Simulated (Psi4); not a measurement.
# BCl2F (dichlorofluoroborane) at TPSSh/6-311+G(d,p)

What is the vertical singlet–triplet gap of BCl2F (dichlorofluoroborane) at TPSSh/6-311+G**? 

The calculation is run with Psi4 1.11.

2 further runs of the same task are left out: 2 set aside as unsound or not needed.

## Step 1: The structure to begin with

BCl2F: 4 atoms, total charge 0, spin state singlet. SMILES: `FB(Cl)Cl`. The shape is that of a PBE0-D4/def2-TZVP optimisation.

Bond lengths: F1–B2 1.310 Å, B2–Cl3 1.739 Å, B2–Cl4 1.739 Å. Angles: F1–B2–Cl3 119.3°, F1–B2–Cl4 119.3°, Cl3–B2–Cl4 121.5°.

## Step 2: The energy at TPSSh/6-311+G(d,p)

Input file calc.inp:

```
memory 2200 MB

molecule {
  0 1
  F      0.21612798    -2.20213565    -1.47623515
  B      0.01494773    -0.15233082    -0.10212080
  Cl    -2.92820622     0.70634183     1.07982730
  Cl     2.69713051     1.64810574     0.49852865
  units bohr
  symmetry c1
  no_reorient
  no_com
}

set {
  basis                6-311+G**
  puream               true
  e_convergence        1e-09
  d_convergence        1e-08
  scf_type             pk
  dft_radial_points    99
  dft_spherical_points 590
}

E, wfn = energy('tpssh', return_wfn=True)
oeprop(wfn, 'LOWDIN_CHARGES', 'WIBERG_LOWDIN_INDICES', 'MAYER_INDICES')
```

The run is started by

```bash
psi4 -n 1 calc.inp calc.out
```

calc.out:

```text
[...]
  Running in c1 symmetry.
[...]
  Nuclear repulsion =  181.669072837694472
[...]
  Multiplicity = 1
[...]
  Nalpha       = 24
  Nbeta        = 24
[...]
    Number of basis functions: 104
[...]
   @RKS iter   1: -1045.22865407944050   -1.25228e-01   4.89213e-03 ADIIS/DIIS
[...]
   @RKS iter  10: -1045.32001487644629   -1.27329e-11   8.41189e-09 DIIS
[...]
    Orbital Energies [Eh]
    ---------------------
    Doubly Occupied:
       1A   -101.420854     2A   -101.420853     3A    -24.645241
       4A     -9.411760     5A     -9.411737     6A     -7.159803
       7A     -7.159802     8A     -7.154042     9A     -7.154042
      10A     -7.152011    11A     -7.152011    12A     -6.853014
      13A     -1.237268    14A     -0.862401    15A     -0.832476
      16A     -0.571084    17A     -0.495273    18A     -0.484740
      19A     -0.481322    20A     -0.393416    21A     -0.368803
      22A     -0.354306    23A     -0.338896    24A     -0.320550
[...]
  @RKS Final Energy: -1045.32001487644629
   => Energetics <=
    Nuclear Repulsion Energy =            181.6690728376944719
    One-Electron Energy =               -1804.5784283704929294
    Two-Electron Energy =                 641.7966624925661563
    DFT Exchange-Correlation Energy =     -64.2073218362141347
    Empirical Dispersion Energy =           0.0000000000000000
    VV10 Nonlocal Energy =                  0.0000000000000000
    Total Energy =                      -1045.3200148764462938
[...]
 Multipole Moments:
 ------------------------------------------------------------------------------------
     Multipole            Electronic (a.u.)      Nuclear  (a.u.)        Total (a.u.)
 ------------------------------------------------------------------------------------
 L = 1.  Multiply by 2.5417464519 to convert [e a0] to [Debye]
 Dipole X            :          1.9010537           -1.9083966           -0.0073429
 Dipole Y            :        -19.3699282           19.4447337            0.0748055
 Dipole Z            :        -12.9851872           13.0353308            0.0501436
 Magnitude           :                                                    0.0903558
[...]
```

Wall time 15 s (1 thread of Intel Xeon 6975P-C (Granite Rapids), shared host); peak memory 1.1 GiB.

## Step 3: The triplet at the same level

Input file job.json:

```json
{
  "schema_name": "qcschema_input",
  "schema_version": 1,
  "molecule": {
    "schema_name": "qcschema_molecule",
    "schema_version": 2,
    "symbols": ["F", "B", "Cl", "Cl"],
    "geometry": [0.21612798, -2.20213565, -1.47623515, 0.01494773, -0.15233082, -0.1021208, -2.92820622, 0.70634183, 1.0798273, 2.69713051, 1.64810574, 0.49852865],
    "molecular_charge": 0,
    "molecular_multiplicity": 3,
    "fix_symmetry": "c1",
    "fix_com": true,
    "fix_orientation": true
  },
  "driver": "energy",
  "model": {
    "method": "tpssh",
    "basis": "6-311+G**"
  },
  "keywords": {
    "reference": "uks",
    "puream": true,
    "e_convergence": 1e-09,
    "d_convergence": 1e-08,
    "scf_type": "pk",
    "dft_radial_points": 99,
    "dft_spherical_points": 590,
    "maxiter": 100
  }
}
```

The run is started by

```bash
psi4 --qcschema job.json -n 1 --memory 2200MB
```

stdout:

```text
[...]
  Running in c1 symmetry.
[...]
  Nuclear repulsion =  181.669072837694472
[...]
  Multiplicity = 3
[...]
  Nalpha       = 25
  Nbeta        = 23
[...]
    Number of basis functions: 104
[...]
   @UKS iter   1: -1044.92308085809304    1.80345e-01   5.82662e-03 ADIIS/DIIS
[...]
   @UKS iter  14: -1045.08451870428826   -1.63709e-11   6.60182e-09 DIIS
[...]
   @S^2 Observed:                2.006263844E+00
[...]
    Orbital Energies [Eh]
    ---------------------
    Alpha Occupied:
       1A   -101.466304     2A   -101.466303     3A    -24.599720
       4A     -9.454119     5A     -9.454096     6A     -7.205272
       7A     -7.205271     8A     -7.198405     9A     -7.198405
      10A     -7.192578    11A     -7.192578    12A     -6.752978
      13A     -1.193225    14A     -0.890462    15A     -0.864959
      16A     -0.543948    17A     -0.487890    18A     -0.483460
      19A     -0.451615    20A     -0.400373    21A     -0.391594
      22A     -0.380757    23A     -0.372786    24A     -0.363344
      25A     -0.089444
    Alpha Virtual:
[...]
  @UKS Final Energy: -1045.08451870428826
   => Energetics <=
    Nuclear Repulsion Energy =            181.6690728376944719
    One-Electron Energy =               -1803.9478126761346175
    Two-Electron Energy =                 641.3846419849533049
    DFT Exchange-Correlation Energy =     -64.1904208508014733
    Empirical Dispersion Energy =           0.0000000000000000
    VV10 Nonlocal Energy =                  0.0000000000000000
    Total Energy =                      -1045.0845187042882571
[...]
 Multipole Moments:
 ------------------------------------------------------------------------------------
     Multipole            Electronic (a.u.)      Nuclear  (a.u.)        Total (a.u.)
 ------------------------------------------------------------------------------------
 L = 1.  Multiply by 2.5417464519 to convert [e a0] to [Debye]
 Dipole X            :          1.8561329           -1.9083966           -0.0522637
 Dipole Y            :        -18.9121792           19.4447337            0.5325545
 Dipole Z            :        -12.6783117           13.0353308            0.3570191
 Magnitude           :                                                    0.6432794
[...]
```

The result, in JSON:

```text
{
 "driver": "energy",
 "model": {
  "method": "tpssh",
  "basis": "6-311+G**"
 },
 "success": true,
 "return_result": -1045.0845187042883,
 "properties": {
  "calcinfo_nbasis": 104,
  "calcinfo_nmo": 104,
  "calcinfo_nalpha": 25,
  "calcinfo_nbeta": 23,
  "calcinfo_natom": 4,
  "nuclear_repulsion_energy": 181.66907283769447,
  "return_energy": -1045.0845187042883,
  "scf_one_electron_energy": -1803.9478126761346,
  "scf_two_electron_energy": 641.3846419849533,
  "scf_xc_energy": -64.19042085080147,
  "scf_dipole_moment": [-0.05226372764270537, 0.5325545137216388, 0.357019076439963],
  "scf_total_energy": -1045.0845187042883,
  "scf_iterations": 14
 }
}
```

Run time: 30 s. Hardware: 1 thread of Intel Xeon 6975P-C (Granite Rapids), shared host; peak memory 1.1 GiB.

## Step 4: Summary of results

Level: TPSSh/6-311+G**.

| quantity | value |
| --- | --- |
| singlet: total energy | -1045.32001 Eh |
| singlet: dipole moment | 0.23 D |
| singlet: HOMO energy | -8.72 eV |
| singlet: LUMO energy | -1.57 eV |
| singlet: HOMO–LUMO gap | 7.15 eV |
| triplet: total energy | -1045.08452 Eh |
| triplet: dipole moment | 1.64 D |
| triplet: HOMO energy (highest over α and β) | -2.43 eV |
| triplet: ⟨S²⟩ | 2.006 |
| vertical energy of the triplet above the singlet | 6.408 eV |

At this shape the triplet lies 6.41 eV (148 kcal/mol) above the singlet.
